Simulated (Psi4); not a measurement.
# CH3ClFIn (SMILES [CH3][In]([F])[Cl]): B2PLYP/def2-SVP (core potential, density fitting for correlation)

Aim: the vertical ionisation energy of CH3ClFIn at B2PLYP/def2-SVP (core potential, density fitting for correlation), from 2 runs. 

The calculation is run with Psi4 1.11.

6 further runs of the same task are left out: 5 that didn't finish, 1 set aside as unsound or not needed. Runs told in other sessions of the task aren't counted.

## (1) The molecule

The species is CH3ClFIn (7 atoms), meant as a singlet with charge 0. As SMILES, `[CH3][In]([F])[Cl]`. The shape is that of a PBE0-D4/def2-TZVP optimisation.

Bond lengths: C1–In2 2.122 Å, In2–F3 1.947 Å, In2–Cl4 2.316 Å, C1–H5 1.089 Å, C1–H6 1.090 Å, C1–H7 1.088 Å. Angles: C1–In2–F3 121.8°, C1–In2–Cl4 129.4°, F3–In2–Cl4 108.8°, In2–C1–H5 109.1°, In2–C1–H6 108.9°, In2–C1–H7 109.1°, H5–C1–H6 109.2°, H5–C1–H7 110.4°, H6–C1–H7 110.2°.

## (2) A single-point energy at B2PLYP/def2-SVP (core potential, density fitting for correlation)

The input, job.inp:

```
memory 2200 mb

molecule {
  0 1
  C
  In 1 R2
  F 2 R3 1 A3
  Cl 2 R4 3 A4 1 D4
  H 1 R5 2 A5 3 D5
  H 1 R6 5 A6 2 D6
  H 1 R7 5 A7 6 D7

  R2 = 2.121535
  R3 = 1.947314
  A3 = 121.76454
  R4 = 2.3155
  A4 = 108.8288
  D4 = -179.96375
  R5 = 1.089274
  A5 = 109.08969
  D5 = 125.2862
  R6 = 1.089632
  A6 = 109.22358
  D6 = -118.94781
  R7 = 1.088322
  A7 = 110.36468
  D7 = -121.24898
  units angstrom
  symmetry c1
}

set globals {
  basis def2-SVP
  puream true
  e_convergence 1e-09
  d_convergence 1e-08
  scf_type pk
  dft_radial_points 99
  dft_spherical_points 590
  num_frozen_docc 11
}

energy('b2plyp')
```

The run is started by

```
$ psi4 -i job.inp -o job.out -n 1
```

job.out:

```text
[...]
    !!!  WARNING: ECP capability is in beta. Please check occupations closely.  !!!
[...]
  Running in c1 symmetry.
[...]
  Nuclear repulsion =  240.938707673130864
[...]
  Multiplicity = 1
[...]
  Nalpha       = 28
  Nbeta        = 28
[...]
    Number of basis functions: 87
[...]
   @RKS iter   1:  -788.92374967402645   -1.45055e+00   8.41899e-03 ADIIS/DIIS
[...]
   @RKS iter  11:  -789.18112382893003   -2.01226e-11   7.93403e-09 DIIS
[...]
    Orbital Energies [Eh]
    ---------------------
    Doubly Occupied:
       1A   -102.857713     2A    -25.275683     3A    -10.655799
       4A     -9.890309     5A     -7.534940     6A     -7.530928
       7A     -7.530455     8A     -5.003707     9A     -3.351933
      10A     -3.344255    11A     -3.341464    12A     -1.226561
      13A     -0.942102    14A     -0.917584    15A     -0.912285
      16A     -0.910070    17A     -0.905123    18A     -0.867743
      19A     -0.802375    20A     -0.505000    21A     -0.500376
      22A     -0.500337    23A     -0.442615    24A     -0.438094
      25A     -0.419686    26A     -0.375537    27A     -0.370276
      28A     -0.356762
[...]
  @RKS Final Energy:  -789.18112382893003
   => Energetics <=
    Nuclear Repulsion Energy =            240.9387076731308639
    One-Electron Energy =               -1643.6612947625285415
    Two-Electron Energy =                 643.2520370516504045
    DFT Exchange-Correlation Energy =     -29.7105737911828207
    Empirical Dispersion Energy =           0.0000000000000000
    VV10 Nonlocal Energy =                  0.0000000000000000
    Total Energy =                       -789.1811238289300263
[...]
 Multipole Moments:
 ------------------------------------------------------------------------------------
     Multipole            Electronic (a.u.)      Nuclear  (a.u.)        Total (a.u.)
 ------------------------------------------------------------------------------------
 L = 1.  Multiply by 2.5417464519 to convert [e a0] to [Debye]
 Dipole X            :         -0.0230047            0.0240003            0.0009956
 Dipole Y            :        -11.1599186           11.4341561            0.2742375
 Dipole Z            :         -6.3371087            4.7342190           -1.6028898
 Magnitude           :                                                    1.6261804
[...]
```

It took 12 s on 1 thread of AMD EPYC 7R32 (Zen 2), shared host; peak memory 1 GiB.

## (3) The doublet cation, same level

The input, ch3clfin.xyz:

```xyz
7
CH3ClFIn
C     -0.390800     0.951400     0.427300
In     0.391000    -0.846100    -0.384300
F      2.306000    -1.125500    -0.600500
Cl    -0.728400    -2.728700    -1.135500
H     -1.112900     1.373000    -0.270800
H     -0.891300     0.725700     1.368500
H      0.426300     1.650400     0.595200
```

The input, job.py:

```python
import psi4

psi4.set_memory('2200 MB')
psi4.set_num_threads(1)
psi4.core.set_output_file('ch3clfin.out', False)

with open('ch3clfin.xyz') as f:
    atoms = ''.join(f.readlines()[2:])
geom = psi4.geometry('1 2\n' + atoms + 'symmetry c1')

options = {'reference': 'uks', 'puream': True, 'e_convergence': 1e-09, 'd_convergence': 1e-08, 'scf_type': 'pk', 'dft_radial_points': 99, 'dft_spherical_points': 590, 'num_frozen_docc': 11, 'maxiter': 100}
psi4.set_options(options)

energy_value, wavefunction = psi4.energy("b2plyp/def2-SVP", molecule=geom, return_wfn=True)
print(f'b2plyp/def2-SVP energy: {energy_value:.10f} Eh')
```

The run is started by

```
$ python job.py
```

ch3clfin.out:

```text
[...]
    !!!  WARNING: ECP capability is in beta. Please check occupations closely.  !!!
[...]
  Running in c1 symmetry.
[...]
  Nuclear repulsion =  240.938696889581763
[...]
  Multiplicity = 2
[...]
  Nalpha       = 28
  Nbeta        = 27
[...]
    Number of basis functions: 87
[...]
   @UKS iter   1:  -788.51220502389481   -9.56206e-01   8.12149e-03 ADIIS/DIIS
[...]
   @UKS iter  25:  -788.78590344467011   -1.22782e-11   4.58329e-09 DIIS
[...]
   @S^2 Observed:                7.860050405E-01
[...]
    Orbital Energies [Eh]
    ---------------------
    Alpha Occupied:
       1A   -103.152902     2A    -25.485765     3A    -10.897372
       4A    -10.183754     5A     -7.836631     6A     -7.823036
       7A     -7.820761     8A     -5.244935     9A     -3.589743
      10A     -3.588926    11A     -3.582621    12A     -1.431667
      13A     -1.210146    14A     -1.164218    15A     -1.152188
      16A     -1.146668    17A     -1.141593    18A     -1.128606
      19A     -1.038032    20A     -0.736416    21A     -0.725208
      22A     -0.722497    23A     -0.671804    24A     -0.657597
      25A     -0.640318    26A     -0.628617    27A     -0.627851
      28A     -0.619269
    Alpha Virtual:
[...]
  @UKS Final Energy:  -788.78590344467011
   => Energetics <=
    Nuclear Repulsion Energy =            240.9386968895817631
    One-Electron Energy =               -1630.0517356304417262
    Two-Electron Energy =                 629.8640120176080472
    DFT Exchange-Correlation Energy =     -29.5368767214181389
    Empirical Dispersion Energy =           0.0000000000000000
    VV10 Nonlocal Energy =                  0.0000000000000000
    Total Energy =                       -788.7859034446701116
  UHF NO Occupations:
  HONO-2 :   26  A 1.9993482
  HONO-1 :   27  A 1.9835272
[...]
 Multipole Moments:
 ------------------------------------------------------------------------------------
     Multipole            Electronic (a.u.)      Nuclear  (a.u.)        Total (a.u.)
 ------------------------------------------------------------------------------------
 L = 1.  Multiply by 2.5417464519 to convert [e a0] to [Debye]
 Dipole X            :          7.1021617           -8.8707144           -1.7685527
 Dipole Y            :          9.4140991           -8.0893704            1.3247287
 Dipole Z            :          3.6643987           -3.0043028            0.6600958
 Magnitude           :                                                    2.3061681
[...]
```

Standard output:

```text
b2plyp/def2-SVP energy: -788.9671209912 Eh
```

Run time: 34 s. Hardware: 1 thread of AMD EPYC 7R32 (Zen 2), shared host; peak memory 1 GiB.

## (4) Results

At B2PLYP/def2-SVP (core potential, density fitting for correlation), 11 core orbitals frozen:

```
                                                                quantity          value
                                          singlet CH3ClFIn: total energy  -789.36322 Eh
                     singlet CH3ClFIn: HOMO energy (SCF part's orbitals)       -9.71 eV
                     singlet CH3ClFIn: LUMO energy (SCF part's orbitals)       -0.29 eV
                   singlet CH3ClFIn: HOMO–LUMO gap (SCF part's orbitals)        9.42 eV
                                            doublet cation: total energy  -788.96712 Eh
doublet cation: HOMO energy (SCF part's orbitals) (highest over α and β)      -15.53 eV
 doublet cation: LUMO energy (SCF part's orbitals) (lowest over α and β)      -11.79 eV
                                                    doublet cation: ⟨S²⟩          0.786
                      vertical ionisation energy (to the doublet cation)      10.778 eV
```

What this shows: Removing an electron at fixed nuclei costs 10.78 eV (249 kcal/mol). −ε(HOMO) before ionisation, 9.71 eV, is 1.07 eV below this ionisation energy.
